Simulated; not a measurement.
**Sm (dhcp): from the first guess to the electronic structure**

Method: DFT PBE with spin–orbit coupling, plane waves, PAW (the target; the first runs use scalar-relativistic PBE).

## 1. The starting structure

The structure is hexagonal, space group P6_3/mmc (No. 194). Conventional cell: a = 3.622 Å, b = 3.622 Å, c = 11.654 Å, α = 90.00°, β = 90.00°, γ = 120.00°. Sm (site symmetry -3m) is surrounded by 12 Sm at 3.59 to 3.62 Å. Around Sm (site symmetry -6m2) lie 12 Sm at 3.59 to 3.62 Å.

Structure file:

```xyz
4
Lattice="3.6222 0.0000 0.0000 -1.8111 3.1369 0.0000 0.0000 0.0000 11.6545" Properties=species:S:1:pos:R:3 pbc="T T T"
Sm    0.0000    0.0000    0.0000
Sm    0.0000    0.0000    5.8272
Sm    0.0000    2.0913    2.9136
Sm    1.8111    1.0456    8.7409
```

The moments start at Sm 5.00 μB.

## 2. Relaxing cell and atoms (PBE, 6×6×2 mesh)

Input file input.yaml:

```yaml
crystal:
  lattice:
    - [3.6222103247, 0.0, 0.0]
    - [-1.8111051623, 3.136926159, 0.0]
    - [0.0, 0.0, 11.6544857396]
  atoms:
    - { symbol: Sm, position: [0.0, 0.0, 0.0], spin: 5.0 }
    - { symbol: Sm, position: [0.0, 0.0, 0.5], spin: 5.0 }
    - { symbol: Sm, position: [0.3333333333, 0.6666666667, 0.25], spin: 5.0 }
    - { symbol: Sm, position: [0.6666666667, 0.3333333333, 0.75], spin: 5.0 }
basis:
  ecutwfc: 420
  ecutrho_ratio: 4
kpoints:
  mp_grid: { grid: [6, 6, 2] }
hamiltonian:
  xc: pbe
scf:
  occupations: { method: gaussian, width: 0.05 }
output:
  forces: true
  stress: true
  eigenvalues: true
  populations: true
magnetization:
  spin_polarized: true
relax:
  f_tol: 0.03
  max_steps: 60
  cell: { stress_tol: 0.3 }
```

What time and memory should one allow on 4 threads of an x86-64 CPU, shared host?

About 20 s, with a peak of 0.79 GiB.
